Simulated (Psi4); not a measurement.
**CsCl (SMILES [Cl][Cs]): CCSD(T)/def2-SV(P) (core potential, sweep point 1)**

Aim: the vertical ionisation energy of CsCl at CCSD(T)/def2-SV(P) (core potential, sweep point 1), from 2 runs. The job is set up through a Python script.

The results are computed with Psi4 1.11.

## Step 1: Starting point

CsCl has 2 atoms, charge 0, and is taken as a singlet. SMILES: `[Cl][Cs]`. Geometry: the measured bond length.

Bond lengths: Cl1–Cs2 2.906 Å.

## Step 2: A single-point energy at CCSD(T)/def2-SV(P) (core potential, sweep point 1)

The input, clcs.py:

```python
import psi4

psi4.set_memory('1600 MB')
psi4.set_num_threads(1)
psi4.set_output_file('clcs.out', False)

geom = psi4.geometry("""
0 1
Cl     0.000000     0.000000     0.000000
Cs     0.000000     0.000000     2.906272
symmetry c1
""")

psi4.set_options({
    'basis': 'def2-SV(P)',
    'reference': 'rhf',
    'puream': True,
    'scf_type': 'pk',
    'num_frozen_docc': 5,
})

result = psi4.energy("ccsd(t)")
print(f'total energy {result:.8f} hartree = {result * 27.211386:.5f} eV')
```

Launch:

```bash
python clcs.py
```

clcs.out:

```text
Psi4 1.11 release

   => Loading Basis Set <=

    Name: DEF2-SV(P)
    Role: ORBITAL
    Keyword: BASIS

    !!!  WARNING: ECP capability is in beta. Please check occupations closely.  !!!

         ---------------------------------------------------------
                                   SCF
                              RHF Reference
                        1 Threads,   1525 MiB Core
         ---------------------------------------------------------

  ==> Geometry <==

    Molecular point group: c1
    Full point group: C_inf_v

    Geometry (in Angstrom), charge = 0, multiplicity = 1:

       Center              X                  Y                   Z               Mass
    ------------   -----------------  -----------------  -----------------  -----------------
         CL           0.000000000000     0.000000000000    -2.300884548728    34.968852682000
         CS           0.000000000000     0.000000000000     0.605387451272   132.905451961000

  Running in c1 symmetry.

  Rotational constants: A = ************  B =      0.07209  C =      0.07209 [cm^-1]
  Rotational constants: A = ************  B =   2161.24863  C =   2161.24863 [MHz]
  Nuclear repulsion =   27.858408721726676

  Charge       = 0
  Multiplicity = 1
  Electrons    = 26
  Nalpha       = 13
  Nbeta        = 13

  ==> Algorithm <==

  SCF Algorithm Type is PK.
  DIIS enabled.
  MOM disabled.
  Fractional occupation disabled.
  Guess Type is SAD.
  Energy threshold   = 1.00e-08
  Density threshold  = 1.00e-08
  Integral threshold = 1.00e-12

  ==> Primary Basis <==

  Basis Set: DEF2-SV(P)
    Blend: DEF2-SV(P)
    Number of shells: 18
    Number of basis functions: 42
    Number of Cartesian functions: 45
    Spherical Harmonics?: true
    Max angular momentum: 2

  Core potential: DEF2-SV(P)
    Number of shells: 4
    Number of ECP primitives: 10
    Number of ECP core electrons: 46
    Max angular momentum: 3

  ==> Integral Setup <==

  Using in-core PK algorithm.
   Calculation information:
      Number of atoms:                   2
      Number of AO shells:              18
      Number of primitives:             33
      Number of atomic orbitals:        45
      Number of basis functions:        42

      Integral cutoff                 1.00e-12
      Number of threads:                 1

  Performing in-core PK
  Using 816312 doubles for integral storage.
  We computed 14194 shell quartets total.
  Whereas there are 14706 unique shell quartets.

  ==> DiskJK: Disk-Based J/K Matrices <==

    J tasked:                  Yes
    K tasked:                  Yes
    wK tasked:                  No
    Memory [MiB]:             1144
    Schwarz Cutoff:          1E-12

  Minimum eigenvalue in the overlap matrix is 3.0129627772E-02.
  Reciprocal condition number of the overlap matrix is 9.6201295964E-03.
    Using symmetric orthogonalization.

  ==> Pre-Iterations <==

  SCF Guess: Superposition of Atomic Densities via on-the-fly atomic UHF (no occupation information).

   -------------------------
    Irrep   Nso     Nmo
   -------------------------
     A         42      42
   -------------------------
    Total      42      42
   -------------------------

  ==> Iterations <==

                        Total Energy        Delta E     RMS |[F,P]|

   @RHF iter SAD:  -478.46479637942451   -4.78465e+02   0.00000e+00
   @RHF iter   1:  -479.24383338546539   -7.79037e-01   6.15077e-03 DIIS/ADIIS
   @RHF iter   2:  -479.28791341613606   -4.40800e-02   2.20815e-03 DIIS/ADIIS
   @RHF iter   3:  -479.29188894271590   -3.97553e-03   1.62927e-04 DIIS/ADIIS
   @RHF iter   4:  -479.29197501113595   -8.60684e-05   4.41997e-05 DIIS
   @RHF iter   5:  -479.29198289200809   -7.88087e-06   1.03070e-05 DIIS
   @RHF iter   6:  -479.29198339995270   -5.07945e-07   3.56303e-06 DIIS
   @RHF iter   7:  -479.29198346593267   -6.59800e-08   5.23904e-07 DIIS
   @RHF iter   8:  -479.29198346695176   -1.01909e-09   7.91264e-08 DIIS
   @RHF iter   9:  -479.29198346697592   -2.41585e-11   1.36369e-08 DIIS
   @RHF iter  10:  -479.29198346697734   -1.42109e-12   1.41564e-09 DIIS
  Energy and wave function converged.

  ==> Post-Iterations <==

    Orbital Energies [Eh]
    ---------------------

    Doubly Occupied:

       1A   -104.624045     2A    -10.384937     3A     -7.858708
       4A     -7.858307     5A     -7.858307     6A     -1.304754
       7A     -0.907046     8A     -0.672119     9A     -0.672119
      10A     -0.661978    11A     -0.320000    12A     -0.318439
      13A     -0.318439

    Virtual:

      14A     -0.005635    15A      0.026271    16A      0.026271
      17A      0.045181    18A      0.073976    19A      0.079186
      20A      0.079186    21A      0.115855    22A      0.115855
      23A      0.138186    24A      0.249686    25A      0.249686
      26A      0.257446    27A      0.257446    28A      0.278158
      29A      0.384715    30A      0.384715    31A      0.496439
      32A      0.657530    33A      0.956582    34A      1.191499
      35A      1.191499    36A      1.199130    37A      1.199130
      38A      1.204466    39A      1.317675    40A      1.317675
      41A      1.510855    42A     20.055437

    Final Occupation by Irrep:
              A
    DOCC [    13 ]
    NA   [    13 ]
    NB   [    13 ]

  @RHF Final Energy:  -479.29198346697734

   => Energetics <=

    Nuclear Repulsion Energy =             27.8584087217266756
    One-Electron Energy =                -726.7823926382377522
    Two-Electron Energy =                 219.6320004495337912
    Total Energy =                       -479.2919834669773422

Computation Completed

Properties will be evaluated at   0.000000,   0.000000,   0.000000 [a0]

Properties computed using the SCF density matrix

 Multipole Moments:

 ------------------------------------------------------------------------------------
     Multipole            Electronic (a.u.)      Nuclear  (a.u.)        Total (a.u.)
 ------------------------------------------------------------------------------------

 L = 1.  Multiply by 2.5417464519 to convert [e a0] to [Debye]
 Dipole X            :          0.0000000            0.0000000            0.0000000
 Dipole Y            :          0.0000000            0.0000000            0.0000000
 Dipole Z            :         67.7662702          -63.6205596            4.1457106
 Magnitude           :                                                    4.1457106

 ------------------------------------------------------------------------------------

	total time  =          0 seconds =       0.00 minutes
 MINTS: Wrapper to libmints.

   Calculation information:
      Number of threads:                 1
      Number of atoms:                   2
      Number of AO shells:              18
      Number of SO shells:              18
      Number of primitives:             33
      Number of atomic orbitals:        45
      Number of basis functions:        42

      Number of irreps:                  1
      Integral cutoff                 1.00e-12
      Number of functions per irrep: [  42 ]

 OEINTS: Overlap, kinetic, potential, dipole, and quadrupole integrals
         stored in file 35.

      Computing two-electron integrals...done
      Computed 91351 non-zero two-electron integrals.
        Stored in file 33.

	Wfn Parameters:
	--------------------
	Wavefunction         = CCSD_T
	Number of irreps     = 1
	Number of MOs        = 42
	Number of active MOs = 37
	AO-Basis             = NONE
	Semicanonical        = false
	Reference            = RHF
	Print Level          = 1

	IRREP	# MOs	# FZDC	# DOCC	# SOCC	# VIRT	# FZVR
	-----	-----	------	------	------	------	------
	 A	   42	    5	    8	    0	    29	    0
	Transforming integrals...
	IWL integrals will be deleted.
	(OO|OO)...
	Presorting SO-basis two-electron integrals.
	Sorting File: SO Ints (nn|nn) nbuckets = 1
	Constructing frozen core operators
	Starting first half-transformation.
	Sorting half-transformed integrals.
	First half integral transformation complete.
	Starting second half-transformation.
	Two-electron integral transformation complete.
	(OO|OV)...
	Starting second half-transformation.
	Two-electron integral transformation complete.
	(OO|VV)...
	Starting second half-transformation.
	Two-electron integral transformation complete.
	(OV|OO)...
	Starting first half-transformation.
	Sorting half-transformed integrals.
	First half integral transformation complete.
	Starting second half-transformation.
	Two-electron integral transformation complete.
	(OV|OV)...
	Starting second half-transformation.
	Two-electron integral transformation complete.
	(OV|VV)...
	Starting second half-transformation.
	Two-electron integral transformation complete.
	(VV|OO)...
	Starting first half-transformation.
	Sorting half-transformed integrals.
	First half integral transformation complete.
	Starting second half-transformation.
	Two-electron integral transformation complete.
	(VV|OV)...
	Starting second half-transformation.
	Two-electron integral transformation complete.
	(VV|VV)...
	Starting second half-transformation.
	Two-electron integral transformation complete.
	Frozen core energy     =   -461.00208106677218

	Size of irrep 0 of <ab|cd> integrals:      0.707 (MW) /      5.658 (MB)
	Total:                                     0.707 (MW) /      5.658 (MB)

	Size of irrep 0 of <ia|bc> integrals:      0.195 (MW) /      1.561 (MB)
	Total:                                     0.195 (MW) /      1.561 (MB)

	Size of irrep 0 of tijab amplitudes:       0.054 (MW) /      0.431 (MB)
	Total:                                     0.054 (MW) /      0.431 (MB)

	Nuclear Rep. energy          =     27.85840872172668
	SCF energy                   =   -479.29198346697734
	One-electron energy          =    -81.94683650185661
	Two-electron energy          =     35.79852537992505
	Reference energy             =   -479.29198346697706

	total time  =          1 seconds =       0.02 minutes
            **************************
            *                        *
            *        CCENERGY        *
            *                        *
            **************************

    Nuclear Rep. energy (wfn)     =   27.858408721726676
    SCF energy          (wfn)     = -479.291983466977342
    Reference energy    (file100) = -479.291983466977058

    Input parameters:
    -----------------
    Wave function   =     CCSD_T
    Reference wfn   =     RHF
    Brueckner       =     No
    Memory (Mbytes) =     1600.0
    Maxiter         =     50
    R_Convergence   =     1.0e-07
    E_Convergence   =     1.0e-06
    Restart         =     Yes
    DIIS            =     Yes
    AO Basis        =     NONE
    ABCD            =     NEW
    Cache Level     =     2
    Cache Type      =     LOW
    Print Level     =     1
    Num. of threads =     1
    # Amps to Print =     10
    Print MP2 Amps? =     No
    Analyze T2 Amps =     No
    Print Pair Ener =     No
    Local CC        =     No
    SCS-MP2         =     False
    SCSN-MP2        =     False
    SCS-CCSD        =     False

MP2 correlation energy -0.1717544147856666
                Solving CC Amplitude Equations
                ------------------------------
  Iter             Energy              RMS        T1Diag      D1Diag    New D1Diag    D2Diag
  ----     ---------------------    ---------   ----------  ----------  ----------   --------
     0        -0.171754414785667    0.000e+00    0.000000    0.000000    0.000000    0.101675
     1        -0.183351113886901    3.827e-02    0.006712    0.015150    0.015150    0.109570
     2        -0.186587721258575    1.181e-02    0.008015    0.017767    0.017767    0.112978
     3        -0.187250931433267    6.253e-03    0.009115    0.021208    0.021208    0.113695
     4        -0.187278574937424    2.011e-03    0.009562    0.022812    0.022812    0.113928
     5        -0.187262704391768    1.045e-03    0.009725    0.023611    0.023611    0.113969
     6        -0.187261502826153    4.021e-04    0.009796    0.024029    0.024029    0.113970
     7        -0.187261936929706    1.635e-04    0.009817    0.024177    0.024177    0.113972
     8        -0.187261878453527    6.414e-05    0.009818    0.024214    0.024214    0.113972
     9        -0.187262233100577    1.933e-05    0.009818    0.024224    0.024224    0.113973
    10        -0.187262227640039    7.082e-06    0.009818    0.024225    0.024225    0.113974
    11        -0.187262159964532    2.470e-06    0.009818    0.024225    0.024225    0.113974
    12        -0.187262120771546    8.319e-07    0.009818    0.024225    0.024225    0.113974
    13        -0.187262104466313    3.412e-07    0.009818    0.024225    0.024225    0.113974
    14        -0.187262100740668    1.094e-07    0.009818    0.024225    0.024225    0.113974
    15        -0.187262100732622    5.593e-08    0.009818    0.024225    0.024225    0.113974

    Iterations converged.

    Largest TIA Amplitudes:
              5   4         0.0147863982
              5   0         0.0143180451
              2  16        -0.0109649066
              3  15         0.0109649066
              6   8        -0.0103254714
              7   7        -0.0103254714
              4  17         0.0096971204
              6   7         0.0073983420
              7   8        -0.0073983420
              6  26         0.0064999655

    Largest TIjAb Amplitudes:
      5   5  24  24        -0.0367749753
      6   6  20  20        -0.0315144044
      6   6  21  21        -0.0315144044
      7   7  20  20        -0.0315144044
      7   7  21  21        -0.0315144044
      6   6  22  22        -0.0303501603
      7   7  23  23        -0.0303501603
      5   5  22  22        -0.0295200588
      5   5  23  23        -0.0295200588
      4   4  14  14        -0.0238346752

    SCF energy       (wfn)                    = -479.291983466977342
    Reference energy (file100)                = -479.291983466977058

    Opposite-spin MP2 correlation energy      =   -0.124697393922558
    Same-spin MP2 correlation energy          =   -0.047057020863108
    Singles MP2 correlation energy            =   -0.000000000000000
    MP2 correlation energy                    =   -0.171754414785667
      * MP2 total energy                      = -479.463737881762711

    Opposite-spin CCSD correlation energy     =   -0.140780705376419
    Same-spin CCSD correlation energy         =   -0.046481395356203
    Singles CCSD correlation energy           =    0.000000000000000
    CCSD correlation energy                   =   -0.187262100732622
      * CCSD total energy                     = -479.479245567709654

            **************************
            *                        *
            *        CCTRIPLES       *
            *                        *
            **************************

    Wave function   =    CCSD_T
    Reference wfn   =      RHF

    Nuclear Rep. energy (wfn)                =   27.858408721726676
    SCF energy          (wfn)                = -479.291983466977342
    Reference energy    (file100)            = -479.291983466977058
    CCSD energy         (file100)            =   -0.187262100732622
    Total CCSD energy   (file100)            = -479.479245567709654

    Number of ijk index combinations:              120
    Approx. words needed per explicit thread:           97556
    Number of threads for explicit ijk threading:    1

    MKL num_threads set to 1 for explicit threading.

    (T) energy                                =   -0.003015963021574
      * CCSD(T) total energy                  = -479.482261530731250
```

The script printed:

```text
total energy -479.48226153 hartree = -13047.37690 eV
```

Wall time 4.5 s (1 thread of Intel Xeon Platinum 8488C (Sapphire Rapids), shared host); peak memory 0.22 GiB.

(Continued in part 2 of 2.)
